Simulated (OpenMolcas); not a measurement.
**InNH4 (SMILES [NH2][InH2]): a chain of runs**

Wanted: a single-point energy (HF/ANO-R0), then the energy (CASSCF(2,2)/ANO-R1), then an energy scan (CASPT2(2,2)/ANO-R1), then an energy scan (SC-NEVPT2(2,2)/ANO-R1), then the energy along one coordinate (MC-PDFT[tPBE](2,2)/ANO-R1) of InNH4. 

Program for the calculation: OpenMolcas 26.06.

### Step 1. The molecule

InNH4: 6 atoms, total charge 0, spin state singlet. As SMILES, `[NH2][InH2]`. The shape is that of a PBE0-D4/def2-TZVP optimisation.

Bond lengths: N1–In2 2.007 Å, N1–H3 1.006 Å, N1–H4 1.006 Å, In2–H5 1.712 Å, In2–H6 1.712 Å. Angles: N1–In2–H5 115.0°, N1–In2–H6 115.0°, In2–N1–H3 124.3°, In2–N1–H4 124.3°, H5–In2–H6 130.0°, H3–N1–H4 111.3°.

### Step 2. A single-point energy at HF/ANO-R0 (sfX2C) (run 1)

input.xyz reads:

```xyz
6

N     -0.092200    -1.060500     0.036600
In     0.095300     0.935900    -0.048300
H     -0.598000    -1.552900     0.753400
H      0.311900    -1.697300    -0.629300
H      1.012500     1.520500    -1.370700
H     -0.687400     1.790300     1.212100
```

step1.inp reads:

```
* H4InN Hartree-Fock
&GATEWAY
Coord=input.xyz
Basis=ANO-R0
Group=NoSym
&SEWARD
&SCF
PrOrbitals=0
&LOCALISATION
Occupied
Freeze
Pipek-Mezey
&LOCALISATION
FileOrb=$Project.LocOrb
Virtual
Pipek-Mezey
```

On the command line:

```sh
$ export MOLCAS_MEM=1860
$ pymolcas step1.inp > step1.log
```

Standard output:

```text
--- Start Module: gateway ---
[...]
--- Stop Module: gateway /rc=_RC_ALL_IS_WELL_ ---
[...]
      Basis functions           36
[...]
       Convergence after  12 Iterations
[...]
::    Total SCF energy                              -5934.7010285350
[...]
      Total spin, S                                     0.0000000000
[...]
      Total electronic charge=   60.000000
      Total            charge=   -0.000000
[...]
      Dipole Moment (debye):
      Origin of the operator (angstrom)=    0.0730    0.6977   -0.0382
                   X= -2.9554E-01               Y= -3.2257E+00               Z=  1.4325E-01           Total=  3.2424E+00
      Quadrupole Moment (debye*angstrom):
[...]
--- Start Module: localisation ---
[...]
--- Stop Module: localisation /rc=_RC_ALL_IS_WELL_ ---
--- Start Module: localisation ---
[...]
--- Stop Module: localisation /rc=_RC_ALL_IS_WELL_ ---
[...]
```

It took 3.6 s on 1 thread of Arm Neoverse V2, shared host; peak memory 0.41 GiB.

### Step 3. A single-point energy at CASSCF(2,2)/ANO-R1 (sfX2C, RICD fitting) (run 2)

input.xyz is that of step 2.

step2.input reads:

```
&gateway
 coord=input.xyz
 basis=ANO-R0
 group=NoSym

&seward

&rasscf
 fileorb=$CurrDir/step1.LocOrb
 alter=2
 1 25 30
 1 31 36
 spin=1
 nactel=2 0 0
 inactive=29
 ras2=2
 orblisting=Nothing
>>> COPY $Project.RunFile RUNFIL1
>>> COPY $Project.RasOrb INPORB

&gateway
 coord=input.xyz
 basis=ANO-R1
 group=NoSym
 ricd

&seward
>>> COPY $Project.RunFile RUNFIL2

&expbas

&rasscf
 fileorb=$Project.ExpOrb
 spin=1
 nactel=2 0 0
 inactive=29
 ras2=2
 orblisting=Nothing
```

On the command line:

```sh
$ export MOLCAS_MEM=1860
$ pymolcas step2.input > step2.log
```

Standard output:

```text
--- Start Module: gateway ---
[...]
--- Stop Module: gateway /rc=_RC_ALL_IS_WELL_ ---
[...]
      Basis functions           36
[...]
      Number of active orbitals                  2
[...]
      Spin quantum number                      0.0
[...]
      Active orbitals                            2
[...]
      Number of CSFs                             3
[...]
      Number of root(s) required                 1
[...]
      Convergence after 14 iterations
[...]
      printout of CI-coefficients larger than  0.05 for root  1
      energy=   -5934.714518
      conf/sym  11     Coeff  Weight
             1  20   0.99512 0.99026
             3  02  -0.09870 0.00974
      Natural orbitals and occupation numbers for root  1
      sym 1:   1.980516   0.019484
      ************************************************************************************************************************
      *                                                    Final results                                                     *
[...]
::    RASSCF root number  1 Total energy:  -5934.71451771
[...]
      Basis functions           77
[...]
--- Start Module: expbas ---
[...]
--- Stop Module: expbas /rc=_RC_ALL_IS_WELL_ ---
--- Start Module: rasscf ---
[...]
      Convergence after 15 iterations
[...]
      Natural orbitals and occupation numbers for root  1
      sym 1:   1.983526   0.016474
      ************************************************************************************************************************
      *                                                    Final results                                                     *
[...]
::    RASSCF root number  1 Total energy:  -5935.12179797
[...]
      Total electronic charge=   60.000000
      Total            charge=   -0.000000
[...]
      Dipole Moment (debye):
      Origin of the operator (angstrom)=    0.0730    0.6977   -0.0382
                   X= -5.1714E-03               Y= -3.9463E-01               Z= -1.5355E-02           Total=  3.9496E-01
      Quadrupole Moment (debye*angstrom):
[...]
--- Stop Module: rasscf /rc=_RC_ALL_IS_WELL_ ---
[...]
```

Run time: 15 s. Hardware: 1 thread of Arm Neoverse V2, shared host; peak memory 0.41 GiB.

### Step 4. An energy scan at CASPT2(2,2)/ANO-R1 (sfX2C, RICD fitting, ipea shift 0.25 Eh, pt2 variant SS) (run 3)

step3.input reads:

```
* H4InN CASPT2
>>> COPY $CurrDir/step2.RasOrb $Project.RasOrb
>>> ForEach K in (1, 2, 3, 4, 5, 6, 7, 8, 9)

&GATEWAY
  Coord=$CurrDir/point$K.xyz
  Basis=ANO-R1
  Group=NoSym
  RICD

&SEWARD

&RASSCF
  FileOrb=$Project.RasOrb
  Spin=1
  Nactel=2 0 0
  Inactive=29
  Ras2=2
  OrbListing=Nothing

&CASPT2
  Imaginary=0.2
  Frozen=19
>>> EndDo
```

On the command line:

```sh
$ export MOLCAS_MEM=1860
$ pymolcas step3.input > step3.log
```

Standard output:

```text
[...]
      Basis functions           77
[...]
      Number of active orbitals                  2
[...]
      Spin quantum number                      0.0
[...]
      Active orbitals                            2
[...]
      Number of CSFs                             3
[...]
      Number of root(s) required                 1
[...]
      Convergence after 10 iterations
[...]
      Natural orbitals and occupation numbers for root  1
      sym 1:   1.988787   0.011213
      ************************************************************************************************************************
      *                                                    Final results                                                     *
[...]
::    RASSCF root number  1 Total energy:  -5935.10893890
[...]
::    CASPT2 Root  1     Total energy:  -5935.69311508
[...]
      Convergence after 11 iterations
[...]
      Natural orbitals and occupation numbers for root  1
      sym 1:   1.983529   0.016471
      ************************************************************************************************************************
      *                                                    Final results                                                     *
[...]
      Convergence after 13 iterations
[...]
      Natural orbitals and occupation numbers for root  1
      sym 1:   1.838918   0.161082
      ************************************************************************************************************************
      *                                                    Final results                                                     *
[...]
      Convergence after 12 iterations
[...]
      Natural orbitals and occupation numbers for root  1
      sym 1:   1.685481   0.314519
      ************************************************************************************************************************
      *                                                    Final results                                                     *
[...]
      Convergence after 22 iterations
[...]
      Natural orbitals and occupation numbers for root  1
      sym 1:   1.447671   0.552329
      ************************************************************************************************************************
      *                                                    Final results                                                     *
[...]
::    RASSCF root number  1 Total energy:  -5934.94893634
[...]
::    CASPT2 Root  1     Total energy:  -5935.51444873
[...]
      Convergence after 29 iterations
[...]
::    RASSCF root number  1 Total energy:  -5934.94898565
[...]
::    CASPT2 Root  1     Total energy:  -5935.50714774
[...]
```

It took 1.8 min on 1 thread of Arm Neoverse V2, shared host; peak memory 0.28 GiB.

The scan, from its lowest point:

```tsv
H3–N1 (Å)	energy (kJ/mol)
0.905	33.2
1.006	0.0
1.107	16.7
1.258	85.0
1.459	198.2
1.710	324.8
2.012	430.4
2.414	502.3
3.018	521.5
```

### Step 5. An energy scan at SC-NEVPT2(2,2)/ANO-R1 (sfX2C, RICD fitting, pt2 variant SC-NEVPT2) (run 4)

step4.input reads:

```
>>> COPY $CurrDir/step2.RasOrb $Project.RasOrb
>>> ForEach K in (1, 2, 3, 4, 5, 6, 7, 8, 9)

&GATEWAY
 Coord=$CurrDir/point$K.xyz
 Basis=ANO-R1
 Group=NoSym
 RICD

&SEWARD

&RASSCF
 FileOrb=$Project.RasOrb
 Spin=1
 Nactel=2 0 0
 Inactive=29
 Ras2=2
 OrbListing=Nothing

&CASPT2
 SC-NEVPT2
 Frozen=19
>>> EndDo
```

On the command line:

```sh
$ export MOLCAS_MEM=1860
$ pymolcas step4.input > step4.log
```

Standard output:

```text
[...]
      Basis functions           77
[...]
      Number of active orbitals                  2
[...]
      Spin quantum number                      0.0
[...]
      Active orbitals                            2
[...]
      Number of CSFs                             3
[...]
      Number of root(s) required                 1
[...]
      Convergence after 10 iterations
[...]
      printout of CI-coefficients larger than  0.05 for root  1
      energy=   -5935.108939
      conf/sym  11     Coeff  Weight
             1  20   0.99719 0.99439
             3  02  -0.07488 0.00561
      Natural orbitals and occupation numbers for root  1
      sym 1:   1.988787   0.011213
      ************************************************************************************************************************
      *                                                    Final results                                                     *
[...]
::    RASSCF root number  1 Total energy:  -5935.10893890
[...]
      E2 (Variational):          -0.5816703848
[...]
::    SC-NEVPT2 Root  1     Total energy:  -5935.69055158
[...]
      Convergence after 11 iterations
[...]
      Natural orbitals and occupation numbers for root  1
      sym 1:   1.983529   0.016471
      ************************************************************************************************************************
      *                                                    Final results                                                     *
[...]
      Convergence after 13 iterations
[...]
      Natural orbitals and occupation numbers for root  1
      sym 1:   1.838918   0.161082
      ************************************************************************************************************************
      *                                                    Final results                                                     *
[...]
      Convergence after 12 iterations
[...]
      Natural orbitals and occupation numbers for root  1
      sym 1:   1.685481   0.314519
      ************************************************************************************************************************
      *                                                    Final results                                                     *
[...]
      Convergence after 22 iterations
[...]
::    RASSCF root number  1 Total energy:  -5934.94893634
[...]
::    SC-NEVPT2 Root  1     Total energy:  -5935.51059468
[...]
      Convergence after 29 iterations
[...]
::    RASSCF root number  1 Total energy:  -5934.94898565
[...]
      E2 (Variational):          -0.5555539788
[...]
      Reference weight:           0.87595
[...]
::    SC-NEVPT2 Root  1     Total energy:  -5935.50453962
[...]
```

Wall time 1.8 min (1 thread of Arm Neoverse V2, shared host); peak memory 0.28 GiB.

The scan, from its lowest point:

```tsv
H3–N1 (Å)	energy (kJ/mol)
0.905	35.1
1.006	0.0
1.107	15.1
1.258	81.8
1.459	195.0
1.710	324.3
2.012	433.8
2.414	507.6
3.018	523.5
```

### Step 6. An energy scan at MC-PDFT[tPBE](2,2)/ANO-R1 (sfX2C, RICD fitting) (run 5)

step5.inp reads:

```
>>> EXPORT MOLCAS_PRINT=2
>>> COPY $CurrDir/step2.RasOrb $Project.RasOrb
>>> ForEach K in (1, 2, 3, 4, 5, 6, 7, 8, 9)

&GATEWAY
  COORD
  $CurrDir/point$K.xyz
  BASIS
  ANO-R1
  GROUP
  NoSym
  RICD

&SEWARD

&RASSCF
  FILEORB
  $Project.RasOrb
  SPIN
  1
  NACTEL
  2 0 0
  INACTIVE
  29
  RAS2
  2
  ORBLISTING
  Nothing

&MCPDFT
  KSDFT
  T:PBE
>>> EndDo
```

On the command line:

```sh
$ export MOLCAS_MEM=1860
$ pymolcas step5.inp > step5.log
```

Standard output:

```text
--- Start Module: gateway ---
[...]
      Basis functions           77
[...]
      Number of active orbitals                  2
[...]
      Spin quantum number                      0.0
[...]
      Active orbitals                            2
[...]
      Number of CSFs                             3
[...]
      Number of root(s) required                 1
[...]
      Convergence after 10 iterations
[...]
      printout of CI-coefficients larger than  0.05 for root  1
      energy=   -5935.108939
      conf/sym  11     Coeff  Weight
             1  20   0.99719 0.99439
             3  02  -0.07488 0.00561
      Natural orbitals and occupation numbers for root  1
      sym 1:   1.988787   0.011213
      ************************************************************************************************************************
      *                                                    Final results                                                     *
[...]
::    RASSCF root number  1 Total energy:  -5935.10893890
[...]
::    MCPDFT root number  1 Total energy:  -5937.64674736
[...]
      Convergence after 11 iterations
[...]
      Natural orbitals and occupation numbers for root  1
      sym 1:   1.983529   0.016471
      ************************************************************************************************************************
      *                                                    Final results                                                     *
[...]
      Convergence after 13 iterations
[...]
      Natural orbitals and occupation numbers for root  1
      sym 1:   1.838918   0.161082
      ************************************************************************************************************************
      *                                                    Final results                                                     *
[...]
      Convergence after 12 iterations
[...]
      Natural orbitals and occupation numbers for root  1
      sym 1:   1.685481   0.314519
      ************************************************************************************************************************
      *                                                    Final results                                                     *
[...]
      Convergence after 22 iterations
[...]
::    RASSCF root number  1 Total energy:  -5934.94893634
[...]
::    MCPDFT root number  1 Total energy:  -5937.46328956
[...]
      Convergence after 29 iterations
[...]
::    RASSCF root number  1 Total energy:  -5934.94898565
[...]
      Total electronic charge=   60.000000
      Total            charge=   -0.000000
[...]
::    MCPDFT root number  1 Total energy:  -5937.45519211
[...]
```

It took 1.9 min on 1 thread of Arm Neoverse V2, shared host; peak memory 0.28 GiB.

The scan, from its lowest point:

```tsv
H3–N1 (Å)	energy (kJ/mol)
0.905	34.5
1.006	0.0
1.107	14.8
1.258	80.3
1.459	192.0
1.710	322.0
2.012	436.3
2.414	516.2
3.018	537.5
```

### Step 7. Results

| quantity | value |
| --- | --- |
| run 1, HF/ANO-R0: total energy | -5934.70103 Eh |
| run 1, HF/ANO-R0: dipole moment | 3.24 D |
| run 1, HF/ANO-R0: HOMO energy | -11.73 eV |
| run 1, HF/ANO-R0: LUMO energy | 0.34 eV |
| run 1, HF/ANO-R0: HOMO–LUMO gap | 12.07 eV |
| run 2, CASSCF(2,2)/ANO-R1: total energy | -5935.12180 Eh |
| run 2, CASSCF(2,2)/ANO-R1: dipole moment (CASSCF density) | 0.39 D |
| run 3, CASPT2(2,2)/ANO-R1: lowest energy of the scan | -5935.70577 Eh |
| run 4, SC-NEVPT2(2,2)/ANO-R1: lowest energy of the scan | -5935.70393 Eh |
| run 5, MC-PDFT[tPBE](2,2)/ANO-R1: lowest energy of the scan | -5937.65991 Eh |

Mulliken charges (run 2, CASSCF(2,2)/ANO-R1) run from -0.76 on N1 to +1.06 on In2.
